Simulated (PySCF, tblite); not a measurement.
# C₅H₇BBr₂Si: geometry, infrared bands and NMR shifts

What infrared bands and NMR shifts should C₅H₇BBr₂Si (`C=C(B[SiH](Br)Br)C#CC`) show?

Programs: tblite 0.8.0 and PySCF 2.14.0, with density-fitted response routines of our own. Each step states its level of theory. These are calculated values for one molecule in the gas phase, unless marked as measured. Atoms are numbered from 0 throughout.

### 1 The starting structure

16 atoms, charge 0, multiplicity 1; geometry from: force field or distance geometry start.

Bonds of the start (Å): C0–C1 1.35, C1–B2 1.56, B2–Si3 1.97, Si3–Br4 2.25, Si3–Br5 2.25, C1–C6 1.44, C6–C7 1.21, C7–C8 1.46, C0–H9 1.08, C0–H10 1.09, B2–H11 1.19, Si3–H12 1.47, C8–H13 1.11, C8–H14 1.10, C8–H15 1.12.

### 2 Optimising the geometry with GFN2-xTB

What the job is given:

```
{"job": {"kind": "relax", "xc": "GFN2-xTB", "basis": "xTB"}, "charge": 0, "multiplicity": 1}
C      0.166800    -2.006500     1.706600
C     -0.206000    -1.118600     0.764100
B     -1.568000    -1.276400     0.029800
Si    -2.161300    -0.012600    -1.356000
Br    -2.306700     2.051700    -0.463900
Br    -0.685300    -0.018200    -3.052100
C      0.679200    -0.026300     0.446000
C      1.415200     0.893500     0.177000
C      2.294600     2.002000    -0.167800
H      1.100300    -1.908500     2.231200
H     -0.485900    -2.838100     1.970500
H     -2.299000    -2.175300     0.297900
H     -3.485100    -0.429200    -1.839500
H      1.819400     2.619000    -0.964200
H      3.256400     1.620800    -0.534500
H      2.457800     2.631700     0.743600
```

On the command line:

```
$ OMP_NUM_THREADS=1 python probes_run.py task.json out
```

One launch serves the whole session: the jobs run in the order shown.

Output:

```text
step      E/eV     max force
  0    -690.74608    1.042
  1    -690.79202    0.708
  2    -690.83718    0.689
  3    -690.84676    1.537
  4    -690.86913    0.505
  5    -690.88547    0.441
  6    -690.90345    0.636
  7    -690.91977    0.393
  8    -690.92968    0.261
  9    -690.93608    0.201
 10    -690.93969    0.195
 11    -690.94223    0.131
 12    -690.94371    0.095
 13    -690.94444    0.072
 14    -690.94493    0.063
 15    -690.94544    0.072
 16    -690.94595    0.064
 17    -690.94638    0.054
 18    -690.94676    0.058
 19    -690.94721    0.065
 20    -690.94780    0.103
 21    -690.94845    0.112
 22    -690.94906    0.086
 23    -690.94965    0.073
 24    -690.95030    0.080
 25    -690.95090    0.065
 26    -690.95130    0.055
 27    -690.95154    0.045
 28    -690.95181    0.062
 29    -690.95226    0.086
 30    -690.95290    0.091
 31    -690.95351    0.081
 32    -690.95394    0.089
 33    -690.95433    0.099
 34    -690.95489    0.107
 35    -690.95565    0.100
 36    -690.95644    0.084
 37    -690.95702    0.048
 38    -690.95744    0.054
 39    -690.95792    0.071
 40    -690.95852    0.064
 41    -690.95903    0.061
 42    -690.95938    0.053
 43    -690.95967    0.045
 44    -690.96000    0.066
 45    -690.96037    0.070
 46    -690.96066    0.050
 47    -690.96086    0.029
 48    -690.96105    0.048
 49    -690.96131    0.071
 50    -690.96165    0.078
 51    -690.96194    0.059
 52    -690.96211    0.028
 53    -690.96220    0.022
 54    -690.96227    0.024
 55    -690.96235    0.032
 56    -690.96244    0.034
 57    -690.96254    0.027
 58    -690.96265    0.030
 59    -690.96277    0.030
 60    -690.96290    0.034
 61    -690.96304    0.040
 62    -690.96315    0.035
 63    -690.96322    0.019
 64    -690.96325    0.010
 65    -690.96326    0.010
```

Step by step: (not every step is listed)

```
step  energy from step 0 (eV)  largest force (eV/Å)
   0                   0.0000                1.0420
   1                  -0.0459                0.7083
   2                  -0.0911                0.6891
   3                  -0.1007                1.5373
   4                  -0.1231                0.5053
   5                  -0.1394                0.4413
   6                  -0.1574                0.6358
   7                  -0.1737                0.3927
   8                  -0.1836                0.2614
  13                  -0.1984                0.0721
  18                  -0.2007                0.0585
  23                  -0.2036                0.0733
  28                  -0.2057                0.0617
  33                  -0.2083                0.0988
  38                  -0.2114                0.0544
  43                  -0.2136                0.0449
  48                  -0.2150                0.0480
  53                  -0.2161                0.0216
  58                  -0.2166                0.0301
  60                  -0.2168                0.0336
  61                  -0.2170                0.0404
  62                  -0.2171                0.0346
  63                  -0.2171                0.0188
  64                  -0.2172                0.0102
  65                  -0.2172                0.0102
```

Close pairs (by a distance rule), those that changed most:

```
  bond  before (Å)  after (Å)  change (Å)
C8–H15       1.120      1.090      -0.030
C8–H13       1.114      1.090      -0.024
B2–Si3       1.967      1.947      -0.021
 C1–C6       1.441      1.421      -0.020
B2–H11       1.189      1.172      -0.017
 C7–C8       1.456      1.440      -0.016
C0–H10       1.090      1.077      -0.012
 C1–B2       1.555      1.545      -0.011
```

The next job starts from the end point, and lists it.

### 3 Harmonic vibrations with GFN2-xTB

What the job is given:

```
{"job": {"kind": "ir", "xc": "GFN2-xTB", "basis": "xTB"}, "charge": 0, "multiplicity": 1}
C      0.185421    -2.070748     1.776519
C     -0.191670    -1.185306     0.828889
B     -1.536361    -1.305977     0.078639
Si    -2.037482    -0.003975    -1.278791
Br    -2.109245     2.097910    -0.460780
Br    -0.537994     0.094566    -2.961375
C      0.669431    -0.102330     0.503731
C      1.330862     0.843570     0.162216
C      2.118645     1.976599    -0.250286
H      1.126022    -1.982718     2.297977
H     -0.444593    -2.901992     2.045488
H     -2.248453    -2.198744     0.343265
H     -3.291644    -0.056777    -2.024522
H      1.589903     2.527046    -1.027885
H      3.077781     1.639712    -0.642641
H      2.291778     2.638108     0.598144
```

Output:

```text
mode    cm-1     km/mol
  1     -66.2      0.14
  2      20.0      0.66
  3      35.5      0.07
  4      49.9      2.81
  5      79.7      7.77
  6     102.6      2.04
  7     107.7      5.51
  8     149.1      1.86
  9     205.9     19.27
 10     274.8      2.56
 11     300.5      0.00
 12     318.4     28.45
 13     360.1     24.41
 14     389.5      7.05
 15     410.0      0.75
 16     517.1      6.99
 17     619.3     21.60
 18     622.8     88.83
 19     663.0      0.01
 20     684.3    116.83
 21     703.8    274.86
 22     758.7     77.17
 23     901.8     11.24
 24     926.1      2.26
 25    1014.0      7.03
 26    1026.3     14.98
 27    1067.8     11.61
 28    1102.4     31.31
 29    1301.0     31.63
 30    1386.0     19.78
 31    1396.8      3.77
 32    1441.0      4.05
 33    1441.2      2.51
 34    1574.3     57.44
 35    2288.7    258.45
 36    2365.5    101.08
 37    2638.8     99.95
 38    3005.6      8.18
 39    3007.8     18.15
 40    3013.9     12.98
 41    3088.5     11.97
 42    3123.3     18.35
```

Which atoms move in the most intense modes:

```
cm⁻¹  km/mol                        atoms
 623    88.8  H11 40 %, B2 35 %, H12 12 %
 684   116.8                     H12 62 %
 704   274.9                     H12 85 %
 759    77.2  B2 29 %, H11 22 %, Si3 17 %
1574    57.4             C1 47 %, C0 41 %
2289   258.4                     H12 97 %
2366   101.1             C7 50 %, C6 48 %
2639   100.0                     H11 92 %
```

### 4 Shielding tensors: PBE0/pcSseg-1

Settings changed since step 3:

```diff
@@ -1,2 +1,2 @@
-{"job": {"kind": "ir", "xc": "GFN2-xTB", "basis": "xTB"}, "charge": 0, "multiplicity": 1}
+{"job": {"kind": "nmr", "xc": "PBE0", "basis": "pcSseg-1"}, "charge": 0, "multiplicity": 1}
 C      0.185421    -2.070748     1.776519
```

Level: GIAO PBE0/pcSseg-1 NMR shielding, non-relativistic, gas phase.

Output:

```text
coarse grid: 69464 points
cycle   1  E = -5655.7521191959  dE = -1.343e+00  |g| = 1.018e+00  |ddm| = 4.438e+00
cycle   2  E = -5655.7627800561  dE = -1.066e-02  |g| = 5.505e-01  |ddm| = 1.164e+00
cycle   3  E = -5655.8020725804  dE = -3.929e-02  |g| = 2.014e-01  |ddm| = 8.277e-01
cycle   4  E = -5655.8128532213  dE = -1.078e-02  |g| = 7.951e-02  |ddm| = 3.136e-01
cycle   5  E = -5655.8141626165  dE = -1.309e-03  |g| = 2.691e-02  |ddm| = 7.969e-02
cycle   6  E = -5655.8143545487  dE = -1.919e-04  |g| = 5.695e-03  |ddm| = 2.904e-02
cycle   7  E = -5655.8143601506  dE = -5.602e-06  |g| = 2.741e-03  |ddm| = 6.909e-03
final grid: 142928 points
cycle   8  E = -5655.8143255147  dE =  6.581e-06  |g| = 5.742e-03  |ddm| = 9.411e-03
cycle   9  E = -5655.8142937821  dE =  3.173e-05  |g| = 1.249e-02  |ddm| = 1.575e-02
cycle  10  E = -5655.8143340761  dE = -4.029e-05  |g| = 6.902e-04  |ddm| = 1.059e-02
cycle  11  E = -5655.8143342089  dE = -1.328e-07  |g| = 1.104e-04  |ddm| = 7.151e-04
cycle  12  E = -5655.8143342124  dE = -3.467e-09  |g| = 1.155e-05  |ddm| = 1.452e-04
cycle  13  E = -5655.8143342124  dE = -3.274e-11  |g| = 5.598e-06  |ddm| = 2.478e-05
converged SCF energy = -5655.8143342124

GIAO shielding tensors (ppm)
atom      isotropic    diamagn.    paramagn.     s11        s22        s33       span
  0 C       18.352     251.397    -233.045    -98.147      8.220    144.984    243.131
  1 C       38.068     261.741    -223.673    -81.945     18.733    177.416    259.361
  2 B       21.834     195.936    -174.102    -39.363    -18.258    123.125    162.488
  3 Si     328.346     874.717    -546.371    279.341    318.248    387.450    108.109
  4 Br    2544.738    3126.639    -581.901   2216.071   2608.384   2809.759    593.688
  5 Br    2545.263    3126.635    -581.372   2217.073   2609.247   2809.469    592.397
  6 C       99.956     257.904    -157.948      7.894     18.826    273.147    265.253
  7 C       79.124     268.535    -189.411     18.104     20.452    198.818    180.714
  8 C      180.794     255.245     -74.451    173.977    174.714    193.690     19.713
  9 H       24.376      30.873      -6.497     19.632     23.978     29.517      9.885
 10 H       24.853      29.067      -4.213     20.876     24.708     28.975      8.099
 11 H       24.082      29.681      -5.599     18.897     26.533     26.816      7.919
 12 H       24.910      25.301      -0.391     19.362     23.417     31.951     12.590
 13 H       29.281      31.717      -2.437     23.651     30.444     33.747     10.097
 14 H       29.500      28.932       0.568     24.735     26.852     36.913     12.178
 15 H       29.500      28.937       0.564     24.742     26.852     36.906     12.164
```

Wall time 65 s (1 thread of Arm Neoverse V2, shared host); peak memory 1.2 GiB.

The references, computed at this level on geometries of the same kind, shield at (ppm): 1H TMS 31.72, 13C TMS 186.9, 29Si TMS 349.2, 11B BF3·OEt2 100.1, 79Br HBr 2622. Their shielding less the atom's gives the shift. The references are single molecules in the gas phase. Atoms listed in one row are averaged.

```
        atoms                              environment  σ (ppm)  δ (ppm)  δ scaled to CDCl3
           C0                     terminal =CH2 carbon     18.4    168.6              162.6
           C1          fully substituted alkene carbon     38.1    148.9              143.4
           C7                            alkyne carbon     79.1    107.8              103.3
           C6                            alkyne carbon    100.0     87.0               83.0
           C8                propargylic methyl carbon    180.8      6.1                4.1
          H11      hydrogen on a boron bonded to C, Si    24.08     7.63                  –
           H9       hydrogen on a terminal =CH2 carbon    24.38     7.34               7.03
          H10       hydrogen on a terminal =CH2 carbon    24.85     6.86               6.58
          H12  hydrogen on a silicon bonded to B, 2 Br    24.91     6.81                  –
H13, H14, H15  hydrogen on a propargylic methyl carbon    29.43     2.29               2.26
           B2                 boron bonded to C, Si, H     21.8     78.2                  –
          Si3             silicon bonded to B, 2 Br, H    328.3     20.8                  –
     Br4, Br5                     bromine bonded to Si     2545       77                  –
```

The scaled column applies a straight-line fit of computed shieldings to shifts measured in CDCl3, with any fitted terms for Cl, Br or S neighbours (root-mean-square error 0.16 ppm for H, 1.9 ppm for C).

Charges from the same density, by scheme (e):

```
   atoms  Mulliken    IAO  Hirshfeld  ESP fit
      C0     -0.02  -0.20      -0.02    -0.17
      C1     -0.55  -0.11      -0.06    -0.22
      B2      0.12  -0.13       0.08     0.57
     Si3      0.77   0.69       0.27    -0.18
Br4, Br5     -0.36  -0.26      -0.12    -0.09
      C6      0.14  -0.09      -0.08    -0.22
      C7     -0.28  -0.01      -0.03     0.14
      C8     -0.19  -0.44      -0.10    -0.49
```

Mayer bond orders: C0–C1 1.83, C1–B2 1.00, B2–Si3 0.91, Si3–Br4 0.93, Si3–Br5 0.93, C1–C6 1.11, C6–C7 2.40, C7–C8 1.26.

### 5 What came out

```
                                                                quantity                               value
                               strongest single infrared mode (GFN2-xTB)                704 cm⁻¹, 275 km/mol
                                            zero-point energy (GFN2-xTB)                       63.6 kcal/mol
                                  13C shifts against TMS (PBE0/pcSseg-1)  168.6, 148.9, 107.8, 87.0, 6.1 ppm
  1H shifts against TMS (PBE0/pcSseg-1, means over atoms taken as alike)    7.63, 7.34, 6.86, 6.81, 2.29 ppm
                             11B shifts against BF3·OEt2 (PBE0/pcSseg-1)                            78.2 ppm
                                 29Si shifts against TMS (PBE0/pcSseg-1)                            20.8 ppm
79Br shifts against HBr (PBE0/pcSseg-1, means over atoms taken as alike)                              77 ppm
```

**Reading.** Over 65 steps the energy fell by 0.217 eV; of the close pairs, C8–H15 changed most, 1.120 to 1.090 Å. The lowest mode is imaginary (66i cm⁻¹), so the xTB geometry is not a minimum. The strongest single mode, at 704 cm⁻¹, moves mainly H12. GFN2-xTB is a fitted tight-binding method: band positions and strengths are rough. Its intensities can rank the bands wrongly. At PBE0/pcSseg-1: The largest span, 593 ppm, is at Br4, Br5, where the paramagnetic term is -582 ppm. Spin-orbit coupling is left out, which matters for shieldings and couplings at and beside the heavy atoms.
